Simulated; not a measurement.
# C2H8NSb: atomisation energy

How much energy holds C2H8NSb together? Wanted for C2H8NSb: an atomisation energy.

All numbers are computed with an electronic-structure code, driven from Python. Level of theory: PBE0/def2-SVP.

## (1) The structure

Bond lengths: N1–C2 1.417 Å, C2–C3 1.494 Å, C3–Sb4 2.170 Å, N1–H5 1.109 Å, N1–H6 1.064 Å, C2–H7 1.108 Å, C2–H8 1.067 Å, C3–H9 1.128 Å, C3–H10 1.145 Å, Sb4–H11 1.752 Å, Sb4–H12 1.818 Å. Angles (14 of 18 angles, heavy atoms first): N1–C2–C3 108.4°, C2–C3–Sb4 113.5°, N1–C2–H7 109.4°, N1–C2–H8 111.3°, C3–C2–H7 107.9°, C3–C2–H8 109.0°, C2–N1–H5 106.7°, C2–N1–H6 111.4°, C2–C3–H9 112.2°, C2–C3–H10 112.0°, Sb4–C3–H9 106.6°, Sb4–C3–H10 107.6°, C3–Sb4–H11 91.6°, C3–Sb4–H12 89.4°.

No structure file is read: the coordinates are typed or built in the script.

## (2) The code

Input file c2h8nsb_tae.py:

```python
"""Atomisation energy of C2H8NSb at the given geometry."""

from collections import Counter
import logging
import sys

import dft as az
from ase import Atoms

logging.basicConfig(stream=sys.stdout, format="%(levelname)s:%(name)s:%(message)s")
log = logging.getLogger("calc")
log.setLevel(logging.INFO)


def total_energy(molecule, charge=0, unpaired=0):
    calc = molecule.calculation().basis(gaussian="def2-SVP").functional("PBE0")
    if charge:
        calc = calc.charge(charge)
    if unpaired:
        calc = calc.spin("collinear", total=unpaired)
    return calc.run().report["free_energy_ev"]

atoms = Atoms(["N", "C", "C", "Sb", "H", "H", "H", "H", "H", "H", "H", "H"], positions=[
    (-0.3909, 1.8062, -0.2208),
    (-0.3813, 0.3917, -0.2968),
    (0.8003, -0.1133, 0.4656),
    (1.0367, -2.268, 0.3656),
    (-1.2308, 2.1548, -0.8563),
    (-0.6889, 2.1414, 0.7443),
    (-0.2623, 0.0806, -1.3539),
    (-1.2698, -0.0257, 0.122),
    (1.768, 0.3343, 0.097),
    (0.754, 0.1795, 1.5712),
    (0.6735, -2.2765, -1.348),
    (-0.7315, -2.4602, 0.7442),
])
geometry = az.Crystal.molecule_from_ase(atoms)

# unpaired electrons of the ground-state atoms
unpaired = {"N": 3, "C": 2, "Sb": 3, "H": 1}
counts = Counter(site.symbol for site in geometry.cartesian_sites)
atom_energy = {s: total_energy(az.Crystal.molecule().atom(s, (0, 0, 0)), 0, unpaired[s]) for s in counts}
whole = total_energy(geometry, 0, 0)
for s, e in atom_energy.items():
    log.info(f"{s:2s} x{counts[s]}  {e:14.5f} eV")
log.info(f"C2H8NSb: {whole:.5f} eV")
split = sum(counts[s] * e for s, e in atom_energy.items()) - whole
log.info(f"atomisation energy (no zero-point term): {split:.3f} eV, {split / sum(counts.values()):.3f} eV an atom")
```

## (3) What the engine is handed

The engine receives this input (first run):

```yaml
crystal:
  periodic: [false, false, false]
  atoms:
    - { symbol: "N", position_ang: [0.0, 0.0, 0.0] }
basis:
  gaussian:
    orbitals: def2-SVP
hamiltonian:
  xc: pbe0
magnetization:
  spin_polarized: true
  initial_magnetization: 3.0
```

## (4) The run

Command:

```bash
python c2h8nsb_tae.py
```

Log:

```text
INFO:calc:N  x1     -1482.44855 eV
INFO:calc:C  x2     -1027.52001 eV
INFO:calc:Sb x1     -6536.66925 eV
INFO:calc:H  x8       -13.61361 eV
INFO:calc:C2H8NSb: -10223.91704 eV
INFO:calc:atomisation energy (no zero-point term): 40.850 eV, 3.404 eV an atom
```

Wall time 5 s (1 thread of Intel Xeon Platinum 8259CL at 2.50GHz (Skylake/Cascade Lake), shared host); peak memory 0.29 GiB.

## (5) Inputs of later runs

The engine's inputs for some of the other runs:

Run 2, against run 1:

```diff
@@ -4 +4 @@
-    - { symbol: "N", position_ang: [0.0, 0.0, 0.0] }
+    - { symbol: C, position_ang: [0.0, 0.0, 0.0] }
@@ -12 +12 @@
-  initial_magnetization: 3.0
+  initial_magnetization: 2.0
```

Run 3, against run 1:

```diff
@@ -4 +4 @@
-    - { symbol: "N", position_ang: [0.0, 0.0, 0.0] }
+    - { symbol: Sb, position_ang: [0.0, 0.0, 0.0] }
```

Run 5, against run 1:

```diff
@@ -4 +4,12 @@
-    - { symbol: "N", position_ang: [0.0, 0.0, 0.0] }
+    - { symbol: "N", position_ang: [-0.3909, 1.8062, -0.2208] }
+    - { symbol: C, position_ang: [-0.3813, 0.3917, -0.2968] }
+    - { symbol: C, position_ang: [0.8003, -0.1133, 0.4656] }
+    - { symbol: Sb, position_ang: [1.0367, -2.268, 0.3656] }
+    - { symbol: H, position_ang: [-1.2308, 2.1548, -0.8563] }
+    - { symbol: H, position_ang: [-0.6889, 2.1414, 0.7443] }
+    - { symbol: H, position_ang: [-0.2623, 0.0806, -1.3539] }
+    - { symbol: H, position_ang: [-1.2698, -0.0257, 0.122] }
+    - { symbol: H, position_ang: [1.768, 0.3343, 0.097] }
+    - { symbol: H, position_ang: [0.754, 0.1795, 1.5712] }
+    - { symbol: H, position_ang: [0.6735, -2.2765, -1.348] }
+    - { symbol: H, position_ang: [-0.7315, -2.4602, 0.7442] }
@@ -10,3 +20,0 @@
-magnetization:
-  spin_polarized: true
-  initial_magnetization: 3.0
```

Lines on the test bed's own set-up are left out of the output.

## (6) The runs side by side

From the records of these 5 runs:

```
run   system  unpaired or total moment  energy (eV)  <S²>  SCF cycles  CPU time (s)
  1        N                         3   -1482.4485  3.75          11          0.15
  2        C                         2   -1027.5200  2.00          10          0.17
  3       Sb                         3   -6536.6693  3.75          10          0.45
  4        H                         1     -13.6136  0.75           6          0.05
  5  C2H8NSb                   not set  -10223.9170  0.00          17           3.5
```

Totals carry meaning only in balanced differences at one level of theory.

## (7) Summary of results

```
                         quantity      value
atomisation energy, no zero point  40.850 eV
                    runs compared          5
```

**Reading.** Zero-point motion and spin-orbit terms of the atoms are left out, and both would lower it. 40.850 eV from the electronic energies, without the zero-point term. What to keep in mind:
- The geometry is a force-field or estimated start, not a minimum of this method, and the basis set is short of its limit. All parts are taken at fixed geometry, without zero-point energy.
- def2 sets replace the cores of elements past krypton by effective core potentials.
- The spin-orbit lowering of heavy atoms is left out.
